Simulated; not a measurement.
# FH2O2Si: vertical energies of changing the electron count from a Python script

What does it cost to change the electron count of FH2O2Si? A script is to give vertical energies of changing the electron count; the system is FH2O2Si. SMILES: O[Si](O)F.

Program: the Python package of the program. Level of theory: MP2/def2-SVPD. These are calculated values, not measurements.

**1. The structure**

Bond lengths: O1–Si2 1.587 Å, Si2–O3 1.637 Å, Si2–F4 1.561 Å, O1–H5 0.987 Å, O3–H6 0.955 Å. Angles: O1–Si2–O3 106.6°, O1–Si2–F4 109.2°, O3–Si2–F4 104.9°, Si2–O1–H5 117.7°, Si2–O3–H6 115.5°.

No structure file is read: the coordinates are typed or built in the script.

**2. The script**

File ip.py:

```python
import logging
import sys

import dft as az

logging.basicConfig(stream=sys.stdout, format="%(levelname)s:%(name)s:%(message)s")
log = logging.getLogger("dft_job")
log.setLevel(logging.INFO)


def energy_of(molecule, charge=0, unpaired=0):
    calc = molecule.calculation().basis(gaussian="def2-SVPD").correlation("mp2")
    if charge:
        calc = calc.charge(charge)
    if unpaired:
        calc = calc.spin("collinear", total=unpaired)
    report = calc.run(threads=1, backend="cpu").report
    if report["published_state_doubts"]:
        print("  doubts:", report["published_state_doubts"])
    return report["free_energy_ev"]


def main() -> None:
    geometry_ang = [
        ("O", [-0.5478, 1.2996, -0.504]),
        ("Si", [0.5495, 0.1537, -0.5221]),
        ("O", [0.7913, -0.2854, 1.0361]),
        ("F", [-0.0464, -1.1153, -1.2081]),
        ("H", [-1.4099, 1.102, -0.0665]),
        ("H", [0.7053, -1.2187, 1.2185]),
    ]
    system = az.Crystal.molecule()
    for symbol, xyz in geometry_ang:
        system = system.atom(symbol, xyz)

    parent = energy_of(system, 0, 1)
    cation = energy_of(system, 1, 0)
    log.info(f"E(N)   = {parent:.5f} eV")
    log.info(f"E(N-1) = {cation:.5f} eV  (0 unpaired)")
    log.info(f"vertical ionisation energy {cation - parent:.3f} eV")
    other = energy_of(system, 1, 2)
    log.info(f"to the state with 2 unpaired electrons: {other - parent:.3f} eV")
    anion = energy_of(system, -1, 0)
    log.info(f"E(N+1) = {anion:.5f} eV  (0 unpaired)")
    log.info(f"vertical electron affinity {parent - anion:.3f} eV" + ("" if anion < parent else " (unbound in this basis)"))
    log.info(f"fundamental gap IP - EA = {cation + anion - 2 * parent:.3f} eV")


if __name__ == "__main__":
    main()
```

**3. The calls as engine input**

The engine receives this input (first run):

```yaml
crystal:
  periodic: [false, false, false]
  atoms:
    - { symbol: O, position_ang: [-0.5478, 1.2996, -0.504] }
    - { symbol: Si, position_ang: [0.5495, 0.1537, -0.5221] }
    - { symbol: O, position_ang: [0.7913, -0.2854, 1.0361] }
    - { symbol: F, position_ang: [-0.0464, -1.1153, -1.2081] }
    - { symbol: H, position_ang: [-1.4099, 1.102, -0.0665] }
    - { symbol: H, position_ang: [0.7053, -1.2187, 1.2185] }
basis:
  gaussian:
    orbitals: def2-SVPD
magnetization:
  spin_polarized: true
  initial_magnetization: 1.0
correlation:
  method: mp2
```

**4. Launch**

Launch:

```bash
python ip.py
```

Log:

```text
INFO:dft_job:E(N)   = -14687.72700 eV
INFO:dft_job:E(N-1) = -14678.34399 eV  (0 unpaired)
INFO:dft_job:vertical ionisation energy 9.383 eV
INFO:dft_job:to the state with 2 unpaired electrons: 12.946 eV
INFO:dft_job:E(N+1) = -14688.40699 eV  (0 unpaired)
INFO:dft_job:vertical electron affinity 0.680 eV
INFO:dft_job:fundamental gap IP - EA = 8.703 eV
```

Wall time 10 s (1 thread of Intel Xeon 6975P-C (Granite Rapids), shared host); peak memory 0.4 GiB.

**5. What changed from run to run**

The engine's inputs for the other runs:

Run 2, against run 1:

```diff
@@ -13,3 +13 @@
-magnetization:
-  spin_polarized: true
-  initial_magnetization: 1.0
+total_charge: 1.0
```

Run 3, against run 1:

```diff
@@ -15 +15,2 @@
-  initial_magnetization: 1.0
+  initial_magnetization: 2.0
+total_charge: 1.0
```

Run 4, against run 1:

```diff
@@ -13,3 +13 @@
-magnetization:
-  spin_polarized: true
-  initial_magnetization: 1.0
+total_charge: -1.0
```

**6. The engine's runs**

One row for each of the 4 runs:

| run | system | unpaired or total moment | energy (eV) | <S²> | iterations in all | CPU time (s) |
| --- | --- | --- | --- | --- | --- | --- |
| 1 | FH2O2Si | 1 | -14687.7270 | 0.75 | 15 | 1.4 |
| 2 | FH2O2Si, charge +1 | not set | -14678.3440 | 0.00 | 15 | 0.99 |
| 3 | FH2O2Si, charge +1 | 2 | -14674.7805 | 2.01 | 101 | 6.2 |
| 4 | FH2O2Si, charge -1 | not set | -14688.4070 | 0.00 | 16 | 1.1 |

Totals carry meaning only in balanced differences at one level of theory.

**7. Results**

| quantity | value |
| --- | --- |
| vertical ionisation energy | 9.383 eV |
| vertical electron affinity | 0.680 eV |
| runs compared | 4 |

In words: The ionisation energy is a difference of two total energies at the neutral geometry. The anion lies below the neutral molecule at this geometry. The dearest, run 3, took some 6.3 times as long as run 2. Reading the output:
- The geometry is a force-field or estimated start, not a minimum of this method, and the basis set is short of its limit. All parts are taken at fixed geometry, without zero-point energy. At an unrelaxed start these energies can be a whole eV from those at the minimum, and a small affinity can change sign.
- The species is open-shell (spin multiplicity 2).
